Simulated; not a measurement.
# KCdF3 (Pm-3m): band-curvature effective masses by finite differences

Computed with an electronic-structure code through its Python package. Level of theory: DFT PBEsol, plane waves, PAW.

## (1) The structure

Symmetry: Pm-3m, No. 221, cubic system. The conventional cell has a = 4.382 Å, b = 4.382 Å, c = 4.382 Å, α = 90.00°, β = 90.00°, γ = 90.00°. K (site symmetry m-3m) has 12 F at 3.10 Å as nearest neighbours. Cd (site symmetry m-3m) is surrounded by 6 F at 2.19 Å. Around F (site symmetry 4/mmm) lie 2 Cd at 2.19 Å and 4 K at 3.10 Å.

The script holds or builds the structure itself.

## (2) The code

run_mass.py reads:

```python
import warnings

import dft
import numpy as np

warnings.simplefilter("ignore", dft.DeckWarning)

vectors = np.array([
    [4.382089, 0.0, 0.0],
    [0.0, 4.382089, 0.0],
    [0.0, 0.0, 4.382089],
])
system = (
    dft.Lattice.of(vectors)
    .atom("K", (0.0, 0.0, 0.0))
    .atom("Cd", (0.5, 0.5, 0.5))
    .atom("F", (0.0, 0.5, 0.5))
    .atom("F", (0.5, 0.0, 0.5))
    .atom("F", (0.5, 0.5, 0.0))
)

base = (
    system.calculation()
    .functional("pbesol")
    .basis(24 * dft.Ha)
    .kpoints(3, 3, 3)
    .scf(tolerance=1e-06, max_iterations=60, algorithm="direct_min")
    .occupations("fixed")
)
result = base.band_table().run()
data = result.report
levels = np.array(data["eigenvalues_ev"])
filled = round(data["n_electrons"] / 2)
edges = {"top filled band": (filled - 1, levels[:, filled - 1].argmax()), "lowest empty band": (filled, levels[:, filled].argmin())}
gap = levels[:, filled].min() - levels[:, filled - 1].max()
print(f"gap on the mesh {gap:.3f} eV")
if gap <= 0.05:
    print("no gap: band-edge masses have no meaning here")
    edges = {}
reciprocal = 2 * np.pi * np.linalg.inv(result.lattice.cell_ang).T
step = 0.03  # 1/A

pairs = [(0, 1), (0, 2), (1, 2)]
moves = [sign * axis for axis in np.eye(3) for sign in (-1, 1)]
moves += [s1 * np.eye(3)[i] + s2 * np.eye(3)[j] for i, j in pairs for s1 in (1, -1) for s2 in (1, -1)]
for name, (band, index) in edges.items():
    together = int(np.sum(np.abs(levels[index] - levels[index, band]) < 2e-3))
    print(name, "at k =", np.round(data["kpoints_frac"][index], 4), f"E = {levels[index, band]:.4f} eV, degeneracy {together}")
    centre = np.array(data["kpoints_frac"][index]) @ reciprocal
    points = [centre] + [centre + step * move for move in moves]
    table = base.band_structure(points, intervals=1, cartesian=True).run().band_structure().channels[0].eigenvalues_ev
    if together > 1:
        level = np.flatnonzero(np.abs(levels[index] - levels[index, band]) < 2e-3)
        along = (table[1, level] + table[2, level] - 2 * table[0, level]) / step ** 2
        print("  degenerate level, no single mass tensor; masses of its branches along x:", np.round(7.61996 / along, 3), "m_e")
        continue
    e = table[:, band]
    hessian = np.diag((e[1:7:2] + e[2:7:2] - 2 * e[0]) / step ** 2)
    for (i, j), (pp, pm, mp, mm) in zip(pairs, e[7:].reshape(3, 4)):
        hessian[i, j] = hessian[j, i] = (pp - pm - mp + mm) / (4 * step ** 2)
    curvatures, axes = np.linalg.eigh(hessian)
    slope = (e[2:7:2] - e[1:7:2]) / (2 * step)
    print("  slope (eV A):", np.round(slope, 3) + 0.0, "" if np.abs(slope).max() < 0.05 else "- no extremum here, so these are local curvatures and no band-edge masses")
    for curvature, axis in zip(curvatures, axes.T):
        print(f"  principal mass {7.61996 / curvature:8.3f} m_e along", np.round(axis, 2) + 0.0)
```

## (3) Launch

Started as:

```bash
$ python run_mass.py
```

Q: Estimate wall time and peak memory on 1 thread of Arm Neoverse V2, shared host.

About 12 s, with a peak of 0.43 GiB.
